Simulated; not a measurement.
# Te4O: from a guess to a relaxed structure, part 2 of 4

The task: take a trial cell of Te4O to zero force and stress.

DFT PBE, scalar-relativistic, plane waves, PAW. The steps go on from the part before.

## Step 3: Rough relaxation on the coarse mesh

input.yaml reads:

```yaml
crystal:
  lattice:
    - [4.81054014, 0.0, 0.0]
    - [-2.40527007, 4.16604997, 0.0]
    - [0.0, 0.0, 8.06546127]
  atoms:
    - { symbol: Te, position: [0.66043576, 0.0, 0.5] }
    - { symbol: Te, position: [0.0, 0.66043576, 0.5] }
    - { symbol: Te, position: [0.33956424, 0.33956424, 0.5] }
    - { symbol: Te, position: [0.0, 0.0, 0.0] }
    - { symbol: O, position: [0.0, 0.0, 0.5] }
basis:
  ecutwfc: 420
kpoints:
  mp_grid: { grid: [6, 6, 2] }
hamiltonian:
  xc: pbe
scf:
  occupations: { method: gaussian, width: 0.1 }
  lower_state_search: "off"
output:
  forces: true
  stress: true
  eigenvalues: true
relax:
  adjacent_minimum: "off"
  f_tol: 0.04
  max_steps: 70
  cell: { stress_tol: 0.4 }
```

Command:

```
> dft run input.yaml --threads 1 --pin off --max-ram 2560MiB --backend cpu --events-out ev --progress --plain --runs-dir out
```

Output:

```text
Warning: RAYON_NUM_THREADS=1 ignored (pool sized by the plan → 1); use --threads N
Engine: dft, aarch64-unknown-linux-gnu
Pseudopotentials: kind: paw
Pseudopotential: Te, paw, valence charge 16, recommended cutoff 420 eV (normal), Te.paw
Pseudopotential: O, paw, valence charge 6, recommended cutoff 420 eV (normal), O.paw
Functional definition: PBE
  parameter kappa = 0.804
  parameter beta = 0.06672455060314922
  exchange = pbe_x(kappa = kappa, mu = beta*pi^2/3)
  correlation = pbe_c(beta = beta)
Crystal: 5 atoms, lattice volume = 161.640 Å³
Basis set: ecut = 420 eV, 3123 PW (Γ), exchange–correlation on 72×72×108 points (8 copies of the dense FFT grid, shifted against one another)
Bands: 42, of which v1, the nominal top of the filled ones, is band 35 counted from 1 (34 counted from 0)
Symmetry: 12 space group operations
Space group: P-62m (ITA 189), of the structure as read, at distance tolerance 5.4e-5 Å
k-points: 14 of 72 (time reversal used)
Non-local potential: Te, projectors of the file, l = 0: 2, l = 1: 2, l = 2: 2, l = 3: 2
Non-local potential: O, projectors of the file, l = 0: 2, l = 1: 2, l = 2: 1
PAW form: soft (Blöchl's): semilocal exchange-correlation on the pseudo side does not see the compensation charge
PAW one-centre angular grid: Te, 590 points (default); XC on 64 Gauss nodes
PAW one-centre angular grid: O, 110 points (default); XC on 64 Gauss nodes
Initial density: superposition of atomic densities (neutral atoms: chi_scale 0, normalization atom), corrected by the library's trained network
Initial wavefunctions: pseudopotential atomic-orbital guess
Functional: x = pbe(κ = 0.804, μ = 0.2195149727645171), c = pbe(β = 0.06672455060314922)
SCF iter   1: F=—  HF=-28467.822886 eV  |F-HF|=—  |Δ(HF+E_count)|=         —  Δρ=2.06e-2  dr2=2.74e0  ethr=1.77e-3  ⟨swp⟩=8.5  Hψ=2822  notcnv=0  defer=1
preconditioner: auto → LDOS  [metal: Δε(μ)=0.069 eV  Ē_g=10.592 eV  σ=0.100 eV  W_gap=0.37  n_scr=36 (ndim 8)  ℏωp=15.5 eV  f_vac=0.234  D(μ)=4.79/eV (n_scr^D=34)  β→1.0]
SCF iter   2: F=—  HF=-28467.634727 eV  |F-HF|=—  |Δ(HF+E_count)|=   1.88e-1  Δρ=1.12e-2  dr2=6.90e-1  ethr=1.77e-3  ⟨swp⟩=3.0  Hψ=961  notcnv=0  defer=21
SCF iter   3: F=—  HF=-28467.581814 eV  |F-HF|=—  |Δ(HF+E_count)|=   5.29e-2  Δρ=3.08e-3  dr2=6.84e-2  ethr=9.85e-4  ⟨swp⟩=3.1  Hψ=1003  notcnv=0  defer=21
SCF iter   4: F=—  HF=-28467.577238 eV  |F-HF|=—  |Δ(HF+E_count)|=   4.58e-3  Δρ=4.24e-4  dr2=5.88e-4  ethr=9.77e-5  ⟨swp⟩=1.0  Hψ=594  notcnv=0  defer=21
SCF iter   5: F=—  HF=-28467.577356 eV  |F-HF|=—  |Δ(HF+E_count)|=   1.18e-4  Δρ=3.22e-4  dr2=7.84e-4  ethr=8.41e-7  ⟨swp⟩=3.8  Hψ=1258  notcnv=0  defer=21
SCF iter   6: F=—  HF=-28467.577323 eV  |F-HF|=—  |Δ(HF+E_count)|=   3.33e-5  Δρ=1.39e-4  dr2=5.95e-5  ethr=8.41e-7  ⟨swp⟩=2.1  Hψ=1059  notcnv=0  defer=21
SCF iter   7: F=—  HF=-28467.577257 eV  |F-HF|=—  |Δ(HF+E_count)|=   6.60e-5  Δρ=4.58e-5  dr2=7.28e-6  ethr=8.51e-8  ⟨swp⟩=2.0  Hψ=1050  notcnv=0  defer=21
SCF iter   8: F=—  HF=-28467.577256 eV  |F-HF|=—  |Δ(HF+E_count)|=   9.57e-7  Δρ=9.42e-6  dr2=3.51e-7  ethr=1.04e-8  ⟨swp⟩=3.0  Hψ=1088  notcnv=0  defer=21
SCF iter   9: F=-28467.577256 eV  HF=-28467.577256 eV  |F-HF|=3.26e-9  |Δ(HF+E_count)|=   6.76e-8  Δρ=1.46e-6  dr2=5.72e-9  ethr=1.43e-10  ⟨swp⟩=12.8  Hψ=2435  notcnv=0
SCF 1 converged in 9 iterations: F = -28467.577256 eV  dr2 = 5.72e-9
relax step   1: F+E_penalty+E_count = -28467.57725573 eV  Δ(F+E_penalty+E_count) = +0.000e0 eV  max|allowed force component| = 1.918e1 eV/Å  Δτ_max = 0.0000 Å  P = +50.323 GPa  Ω = 161.640 Å³  (9 SCF iters, dr2 threshold 1.00e-7 eV, accepted)
Crystal: 5 atoms, lattice volume = 176.441 Å³
Basis set: ecut = 420 eV, 3453 PW (Γ), exchange–correlation on 72×72×108 points (8 copies of the dense FFT grid, shifted against one another)
Initial density: handed on by an earlier stage of this run
Initial wavefunctions: those handed on with the density
iter 1 solved again at ethr=1.91e-3 eV; its pass at ethr=3.10e-3 eV (dr2=1.34e0 eV) is discarded
SCF iter   1: F=—  HF=-28477.246455 eV  |F-HF|=—  |Δ(HF+E_count)|=         —  Δρ=3.02e-2  dr2=1.31e0  ethr=1.91e-3  ⟨swp⟩=1.1  Hψ=3489  notcnv=0
preconditioner: auto → LDOS  [metal: Δε(μ)=0.072 eV  Ē_g=9.477 eV  σ=0.100 eV  W_gap=0.39  n_scr=34 (ndim 8)  ℏωp=14.8 eV  f_vac=0.237  D(μ)=5.12/eV (n_scr^D=34)  β→1.0]
SCF iter   2: F=—  HF=-28477.109239 eV  |F-HF|=—  |Δ(HF+E_count)|=   1.37e-1  Δρ=7.74e-3  dr2=2.36e-1  ethr=1.87e-3  ⟨swp⟩=3.0  Hψ=949  notcnv=0
SCF iter   3: F=—  HF=-28477.078079 eV  |F-HF|=—  |Δ(HF+E_count)|=   3.12e-2  Δρ=5.93e-3  dr2=1.17e-1  ethr=3.37e-4  ⟨swp⟩=3.0  Hψ=1306  notcnv=0  defer=17
SCF iter   4: F=—  HF=-28477.068445 eV  |F-HF|=—  |Δ(HF+E_count)|=   9.63e-3  Δρ=2.96e-3  dr2=1.06e-2  ethr=1.68e-4  ⟨swp⟩=1.0  Hψ=571  notcnv=0  defer=17
SCF iter   5: F=—  HF=-28477.066411 eV  |F-HF|=—  |Δ(HF+E_count)|=   2.03e-3  Δρ=1.21e-3  dr2=2.94e-3  ethr=1.51e-5  ⟨swp⟩=2.0  Hψ=756  notcnv=0  defer=17
SCF iter   6: F=—  HF=-28477.066003 eV  |F-HF|=—  |Δ(HF+E_count)|=   4.08e-4  Δρ=2.79e-4  dr2=2.58e-4  ethr=4.20e-6  ⟨swp⟩=2.0  Hψ=697  notcnv=0  defer=17
SCF iter   7: F=—  HF=-28477.065912 eV  |F-HF|=—  |Δ(HF+E_count)|=   9.06e-5  Δρ=5.36e-5  dr2=3.68e-6  ethr=3.68e-7  ⟨swp⟩=2.1  Hψ=707  notcnv=0  defer=17
SCF iter   8: F=-28477.065914 eV  HF=-28477.065914 eV  |F-HF|=6.45e-8  |Δ(HF+E_count)|=   1.14e-6  Δρ=1.04e-5  dr2=1.56e-7  ethr=7.14e-10  ⟨swp⟩=12.1  Hψ=2714  notcnv=0
SCF 2 converged in 8 iterations: F = -28477.065914 eV  dr2 = 1.56e-7
relax step   2: F+E_penalty+E_count = -28477.06591360 eV  Δ(F+E_penalty+E_count) = -9.489e0 eV  max|allowed force component| = 5.044e0 eV/Å  Δτ_max = 0.1200 Å  P = +22.186 GPa  Ω = 176.441 Å³  energy of the carried Pulay correction = -7.605e-3 eV  (8 SCF iters, dr2 threshold 5.00e-7 eV, accepted)
Crystal: 5 atoms, lattice volume = 191.422 Å³
Basis set: ecut = 420 eV, 3765 PW (Γ), exchange–correlation on 72×72×108 points (8 copies of the dense FFT grid, shifted against one another)
iter 1 solved again at ethr=6.43e-4 eV; its pass at ethr=3.10e-3 eV (dr2=4.50e-1 eV) is discarded
SCF iter   1: F=—  HF=-28479.842659 eV  |F-HF|=—  |Δ(HF+E_count)|=         —  Δρ=8.82e-3  dr2=4.53e-1  ethr=6.43e-4  ⟨swp⟩=1.1  Hψ=3429  notcnv=0
preconditioner: auto → LDOS  [metal: Δε(μ)=0.048 eV  Ē_g=8.928 eV  σ=0.100 eV  W_gap=0.26  n_scr=34 (ndim 8)  ℏωp=14.2 eV  f_vac=0.253  D(μ)=4.82/eV (n_scr^D=34)  β→1.0]
SCF iter   2: F=—  HF=-28479.847796 eV  |F-HF|=—  |Δ(HF+E_count)|=   5.14e-3  Δρ=8.67e-3  dr2=8.95e-1  ethr=6.43e-4  ⟨swp⟩=3.0  Hψ=926  notcnv=0
SCF iter   3: F=—  HF=-28479.791538 eV  |F-HF|=—  |Δ(HF+E_count)|=   5.63e-2  Δρ=8.39e-4  dr2=7.44e-3  ethr=6.43e-4  ⟨swp⟩=2.0  Hψ=762  notcnv=0  defer=9
SCF iter   4: F=—  HF=-28479.792193 eV  |F-HF|=—  |Δ(HF+E_count)|=   6.55e-4  Δρ=4.60e-4  dr2=6.44e-4  ethr=1.06e-5  ⟨swp⟩=2.0  Hψ=702  notcnv=0  defer=10
SCF iter   5: F=—  HF=-28479.792085 eV  |F-HF|=—  |Δ(HF+E_count)|=   1.08e-4  Δρ=1.27e-4  dr2=4.50e-5  ethr=9.20e-7  ⟨swp⟩=2.0  Hψ=1042  notcnv=0  defer=10
SCF iter   6: F=—  HF=-28479.792050 eV  |F-HF|=—  |Δ(HF+E_count)|=   3.54e-5  Δρ=4.20e-5  dr2=1.41e-5  ethr=6.43e-8  ⟨swp⟩=2.1  Hψ=694  notcnv=0  defer=10
SCF iter   7: F=-28479.792050 eV  HF=-28479.792050 eV  |F-HF|=6.05e-8  |Δ(HF+E_count)|=   6.56e-7  Δρ=7.05e-6  dr2=1.68e-7  ethr=7.14e-10  ⟨swp⟩=9.8  Hψ=2599  notcnv=0
SCF 3 converged in 7 iterations: F = -28479.792050 eV  dr2 = 1.68e-7
relax step   3: F+E_penalty+E_count = -28479.79205038 eV  Δ(F+E_penalty+E_count) = -2.726e0 eV  max|allowed force component| = 3.044e0 eV/Å  Δτ_max = 0.0030 Å  P = +11.159 GPa  Ω = 191.422 Å³  energy of the carried Pulay correction = -1.466e-2 eV  (7 SCF iters, dr2 threshold 5.00e-7 eV, accepted)
[... from here on, the SCF cycles and remarks between the steps are left out ...]
relax step   4: F+E_penalty+E_count = -28481.29392398 eV  Δ(F+E_penalty+E_count) = -1.502e0 eV  max|allowed force component| = 8.681e-1 eV/Å  Δτ_max = 0.0252 Å  P = +3.099 GPa  Ω = 205.015 Å³  energy of the carried Pulay correction = -2.056e-2 eV  (7 SCF iters, dr2 threshold 5.00e-7 eV, accepted)
relax step   5: F+E_penalty+E_count = -28481.76726628 eV  Δ(F+E_penalty+E_count) = -4.733e-1 eV  max|allowed force component| = 6.599e-2 eV/Å  Δτ_max = 0.0035 Å  P = -1.660 GPa  Ω = 208.901 Å³  energy of the carried Pulay correction = -2.217e-2 eV  (7 SCF iters, dr2 threshold 5.00e-7 eV, accepted)
relax step   6: F+E_penalty+E_count = -28481.99009885 eV  Δ(F+E_penalty+E_count) = -2.228e-1 eV  max|allowed force component| = 3.930e-1 eV/Å  Δτ_max = 0.0050 Å  P = -3.114 GPa  Ω = 201.948 Å³  energy of the carried Pulay correction = -1.927e-2 eV  (6 SCF iters, dr2 threshold 5.00e-7 eV, accepted)
relax step   7: F+E_penalty+E_count = -28482.29338906 eV  Δ(F+E_penalty+E_count) = -3.033e-1 eV  max|allowed force component| = 4.136e-1 eV/Å  Δτ_max = 0.0021 Å  P = -3.247 GPa  Ω = 191.217 Å³  energy of the carried Pulay correction = -1.456e-2 eV  (7 SCF iters, dr2 threshold 5.00e-7 eV, accepted)
relax step   8: F+E_penalty+E_count = -28482.63399056 eV  Δ(F+E_penalty+E_count) = -3.406e-1 eV  max|allowed force component| = 3.355e-1 eV/Å  Δτ_max = 0.0033 Å  P = -3.226 GPa  Ω = 180.617 Å³  energy of the carried Pulay correction = -9.632e-3 eV  (6 SCF iters, dr2 threshold 5.00e-7 eV, accepted)
relax step   9: F+E_penalty+E_count = -28482.97304936 eV  Δ(F+E_penalty+E_count) = -3.391e-1 eV  max|allowed force component| = 1.791e-1 eV/Å  Δτ_max = 0.0017 Å  P = -2.860 GPa  Ω = 170.037 Å³  energy of the carried Pulay correction = -4.398e-3 eV  (7 SCF iters, dr2 threshold 5.00e-7 eV, accepted)
relax step  10: F+E_penalty+E_count = -28483.20394633 eV  Δ(F+E_penalty+E_count) = -2.309e-1 eV  max|allowed force component| = 4.445e-2 eV/Å  Δτ_max = 0.0026 Å  P = -1.033 GPa  Ω = 158.053 Å³  energy of the carried Pulay correction = +1.949e-3 eV  (6 SCF iters, dr2 threshold 5.00e-7 eV, accepted)
relax step  11: F+E_penalty+E_count = -28483.21382020 eV  Δ(F+E_penalty+E_count) = -9.874e-3 eV  max|allowed force component| = 1.137e-1 eV/Å  Δτ_max = 0.0133 Å  P = +1.245 GPa  Ω = 151.080 Å³  energy of the carried Pulay correction = +5.866e-3 eV  (5 SCF iters, dr2 threshold 5.00e-7 eV, accepted)
relax step  12: F+E_penalty+E_count = -28483.20523934 eV  Δ(F+E_penalty+E_count) = +8.581e-3 eV  max|allowed force component| = 7.515e-2 eV/Å  Δτ_max = 0.0056 Å  P = -0.692 GPa  Ω = 153.821 Å³  energy of the carried Pulay correction = +4.305e-3 eV  (5 SCF iters, dr2 threshold 5.00e-7 eV, rejected (line search))
relax step  13: F+E_penalty+E_count = -28483.22288579 eV  Δ(F+E_penalty+E_count) = -9.066e-3 eV  max|allowed force component| = 2.499e-3 eV/Å  Δτ_max = 0.0018 Å  P = +0.038 GPa  Ω = 153.811 Å³  energy of the carried Pulay correction = +4.310e-3 eV  (6 SCF iters, accepted)
relax step  14: F+E_penalty+E_count = -28483.47630581 eV  Δ(F+E_penalty+E_count) = -2.534e-1 eV  max|allowed force component| = 1.577e-2 eV/Å  Δτ_max = 0.0000 Å  P = +2.126 GPa  Ω = 153.811 Å³  stress off target by 3.18e0 GPa  SCF on the basis re-selected at this cell (its energy is not comparable with the rows above)  (7 SCF iters)
relax step  15: F+E_penalty+E_count = -28483.53752210 eV  Δ(F+E_penalty+E_count) = -6.122e-2 eV  max|allowed force component| = 4.251e-3 eV/Å  Δτ_max = 0.0145 Å  P = +0.671 GPa  Ω = 158.284 Å³  energy of the carried Pulay correction = -2.420e-3 eV  (5 SCF iters, dr2 threshold 5.00e-7 eV, accepted)
relax step  16: F+E_penalty+E_count = -28483.54491226 eV  Δ(F+E_penalty+E_count) = -7.390e-3 eV  max|allowed force component| = 1.175e-3 eV/Å  Δτ_max = 0.0126 Å  P = -0.116 GPa  Ω = 161.306 Å³  energy of the carried Pulay correction = -3.994e-3 eV  (5 SCF iters, dr2 threshold 5.00e-7 eV, accepted)
iter 1 solved again at ethr=1.60e-7 eV; its pass at ethr=3.10e-3 eV (dr2=1.12e-4 eV) is discarded
SCF iter   1: F=—  HF=-28483.545178 eV  |F-HF|=—  |Δ(HF+E_count)|=         —  Δρ=3.35e-4  dr2=1.24e-5  ethr=1.60e-7  ⟨swp⟩=3.8  Hψ=3883  notcnv=0
preconditioner: auto → LDOS  [metal: Δε(μ)=0.032 eV  Ē_g=8.077 eV  σ=0.100 eV  W_gap=0.18  n_scr=26 (ndim 8)  ℏωp=15.5 eV  f_vac=0.154  D(μ)=4.13/eV (n_scr^D=26)  β→1.0]
SCF iter   2: F=—  HF=-28483.550244 eV  |F-HF|=—  |Δ(HF+E_count)|=   5.07e-3  Δρ=5.68e-5  dr2=3.80e-6  ethr=1.77e-8  ⟨swp⟩=3.0  Hψ=1227  notcnv=0
SCF iter   3: F=—  HF=-28483.550236 eV  |F-HF|=—  |Δ(HF+E_count)|=   8.02e-6  Δρ=1.07e-5  dr2=2.07e-7  ethr=5.43e-9  ⟨swp⟩=2.0  Hψ=787  notcnv=0
SCF iter   4: F=—  HF=-28483.550238 eV  |F-HF|=—  |Δ(HF+E_count)|=   1.65e-6  Δρ=4.20e-6  dr2=2.75e-8  ethr=2.95e-10  ⟨swp⟩=2.6  Hψ=988  notcnv=0
SCF iter   5: F=-28483.550238 eV  HF=-28483.550238 eV  |F-HF|=5.78e-10  |Δ(HF+E_count)|=   6.16e-9  Δρ=9.46e-7  dr2=1.27e-9  ethr=4.57e-12  ⟨swp⟩=4.4  Hψ=2559  notcnv=0
SCF 17 converged in 5 iterations: F = -28483.550238 eV  dr2 = 1.27e-9
relax step  17: F+E_penalty+E_count = -28483.55023782 eV  Δ(F+E_penalty+E_count) = -5.326e-3 eV  max|allowed force component| = 6.617e-5 eV/Å  Δτ_max = 0.0000 Å  P = -0.073 GPa  Ω = 161.306 Å³  stress off target by 1.46e-1 GPa  SCF on the basis re-selected at this cell (its energy is not comparable with the rows above)  (5 SCF iters)
basis re-selected at this cell: Δ(F+E_penalty+E_count) = -5.326e-3 eV, ΔP = +0.043 GPa vs the last step (what re-selecting the basis moved, of the pressure what is left beyond the Pulay correction that the steps carried, after the strain that the cell walked since its last selection, with what the two solves' SCF thresholds leave and, on support functions, any second-order correction that the steps lacked; it is no measure of the basis error at this ecutwfc). This SCF's stress stands 1.46e-1 GPa from its target on what of the cell is left free (relax.cell.stress_tol is 4.00e-1 GPa) and its largest allowed force component is 6.62e-5 eV/Å (relax.f_tol is 4.00e-2 eV/Å): within both
SCF converged after 5 iterations
Free energy (F): -28483.550238 eV
Harris-Foulkes:  -28483.550238 eV  (|F-HF|=5.78e-10)
Internal energy: -28483.529597 eV  (E = F + TS)
E sigma→0 (E₀):  -28483.539917 eV
Entropy (-TS):   -0.020641 eV (-4.128 meV/atom)
Fermi energy:    6.735484 eV
--- Per-component energies (eV) ---
  E_band       = -1191.674849
  E_kinetic    = 892.846998
  E_local      = -6775.923095  (includes V_loc(G=0)·N_el)
  E_nonlocal   = -1194.390428
  E_hartree    = 3972.333343
  E_xc         = -568.020705
  E_vxc        = -506.598551  (∫ρ·V_xc dr)
  E_paw        = -18805.120413  (= ΣΔE_a)
  E_vpaw       = -1552.279437  (= ΣTr[D̂ρ^β])
  E_aug_tail   = 0.001681  (compensation charges beyond the density's cutoff)
  E_ewald      = -6005.256979
  E_smearing   = -0.020641  (= −TS)
  E_closure    = -0.000000  (closes the sum)
  Σ components = -28483.550238   (vs F -28483.550238, Δ=0.00e0)
--- Forces (eV/Å), atoms counted from 1 ---
  atom   1  Te     0.00006617     0.00000000     0.00000000
  atom   2  Te    -0.00003309     0.00005731     0.00000000
  atom   3  Te    -0.00003309    -0.00005731     0.00000000
  atom   4  Te     0.00000000    -0.00000000     0.00000000
  atom   5  O     -0.00000000     0.00000000     0.00000000
  max |Σ_I F_I| component: 4.57e-17 eV/Å
--- Stress (GPa, compression-positive) ---
       -0.146102       0.000000       0.000000
        0.000000      -0.146102       0.000000
        0.000000       0.000000       0.074362
  P = ⅓ Tr σ = -0.0726 GPa (-0.726 kbar)
--- Band table (eV; the first three rows and the last of 14) ---
  k-point 0: bands = ["-30.5727", "-30.5727", "-30.5641", "-30.5463", "-30.5463", "-30.5407", "-30.4302", "-30.4302", "-30.4290", "-30.3062", "-30.2987", "-30.2960", "-30.2960", "-30.2746", "-30.2746", "-30.0606", "-30.0296", "-30.0296", "-29.9327", "-29.9327", "-12.8028", "-5.0993", "-3.7773", "-3.7773", "-3.2125", "0.6189", "0.7603", "0.7603", "2.4894", "5.1249", "5.5143", "5.5143", "6.2660", "6.2660", "6.9684", "6.9684", "7.8896", "9.0571", "9.9385", "9.9385", "10.8196", "12.4216"]
  k-point 1: bands = ["-30.5728", "-30.5728", "-30.5639", "-30.5463", "-30.5463", "-30.5407", "-30.4299", "-30.4299", "-30.4293", "-30.3062", "-30.2986", "-30.2960", "-30.2960", "-30.2747", "-30.2747", "-30.0601", "-30.0298", "-30.0298", "-29.9327", "-29.9327", "-12.7844", "-4.9747", "-4.0191", "-3.7289", "-3.7289", "0.8211", "0.8211", "2.5293", "3.0809", "4.4701", "4.4701", "4.6599", "5.5626", "6.3803", "6.3803", "7.4075", "7.4075", "8.7612", "9.9122", "9.9122", "11.8839", "13.5712"]
  k-point 2: bands = ["-30.5742", "-30.5725", "-30.5667", "-30.5473", "-30.5431", "-30.5392", "-30.4305", "-30.4301", "-30.4288", "-30.3056", "-30.2971", "-30.2967", "-30.2960", "-30.2759", "-30.2748", "-30.0606", "-30.0296", "-30.0296", "-29.9327", "-29.9327", "-12.7977", "-5.1687", "-3.9307", "-3.7416", "-3.0886", "0.5987", "0.6543", "1.0013", "3.0910", "5.0135", "5.1382", "5.5322", "6.1037", "6.1122", "6.3536", "6.8142", "8.7472", "9.0631", "9.4354", "10.1138", "11.1511", "12.2416"]
  k-point 13: bands = ["-30.5806", "-30.5720", "-30.5720", "-30.5439", "-30.5375", "-30.5375", "-30.4315", "-30.4288", "-30.4288", "-30.3013", "-30.3013", "-30.2957", "-30.2855", "-30.2855", "-30.2761", "-30.0601", "-30.0298", "-30.0298", "-29.9327", "-29.9327", "-12.7619", "-4.9224", "-4.9224", "-3.9717", "-2.7245", "1.0145", "1.0145", "3.1957", "3.5461", "3.5461", "4.6218", "4.6218", "4.9543", "6.6255", "7.2779", "7.5051", "7.5051", "7.6553", "9.8247", "9.8247", "12.3739", "12.3739"]
--- Relaxed structure (15 steps of the walk, 14 accepted, 2 SCFs on fresh bases) ---
  F+E_penalty+E_count = -28483.55023782 eV   max|allowed force component| = 6.617e-5 eV/Å   (the final SCF, on the basis selected at the relaxed cell)
  cell:  # Å, volume = 161.3062 Å³
    - [5.9407137976188915, 3.628361404521537e-33, 0.0]
    - [-2.9703568988094458, 5.144809065350686, 0.0]
    - [0.0, 0.0, 5.277682072338324]
  atoms:
    - { symbol: Te, position: [0.632511557818128, -2.1860751353343175e-19, 0.49999999999999994] }
    - { symbol: Te, position: [0.0, 0.632511557818128, 0.49999999999999994] }
    - { symbol: Te, position: [0.36748844218187227, 0.36748844218187227, 0.49999999999999994] }
    - { symbol: Te, position: [3.3865171488179475e-21, -2.1860751353343185e-19, 0.0] }
    - { symbol: O, position: [3.3865171488302253e-21, -2.186075135334308e-19, 0.49999999999999994] }
```

Wall time 2.4 min (1 thread of Arm Neoverse V1, shared host); peak memory 0.39 GiB.

Step by step:

```csv
step,energy from step 1 (eV/cell),largest force component (eV/Å),pressure (GPa),volume (Å³)
1,0.0000,19.1788,50.32,161.64
2,-9.4887,5.0440,22.19,176.44
3,-12.2148,3.0439,11.16,191.42
4,-13.7167,0.8681,3.10,205.02
5,-14.1900,0.0660,-1.66,208.90
6,-14.4128,0.3930,-3.11,201.95
7,-14.7161,0.4136,-3.25,191.22
8,-15.0567,0.3355,-3.23,180.62
9,-15.3958,0.1791,-2.86,170.04
10,-15.6267,0.0444,-1.03,158.05
11,-15.6366,0.1137,1.24,151.08
12,-15.6280,0.0752,-0.69,153.82
13,-15.6456,0.0025,0.04,153.81
14,-15.8990,0.0158,2.13,153.81
15,-15.9603,0.0043,0.67,158.28
16,-15.9677,0.0012,-0.12,161.31
17,-15.9730,0.0001,-0.07,161.31
```

Step 1 is the start. Steps 14, 17 each repeat the geometry before them on a plane-wave basis chosen anew, so the energy can jump there without any move. Step 12 was tried and not accepted.

|  | before | after | change |
| --- | --- | --- | --- |
| a (Å) | 4.811 | 5.941 | +23.5 % |
| b (Å) | 4.811 | 5.941 | +23.5 % |
| c (Å) | 8.065 | 5.278 | -34.6 % |
| volume (Å³/atom) | 32.33 | 32.26 | -0.2 % |
| shortest distance (Å) | 1.633 | 2.183 | +33.6 % |
| space group (0.01 Å) | P-62m | P-62m | same |

The run keeps the 12 symmetry operations of the start, so it could not have lowered the symmetry.

(Continued in part 3 of 4.)
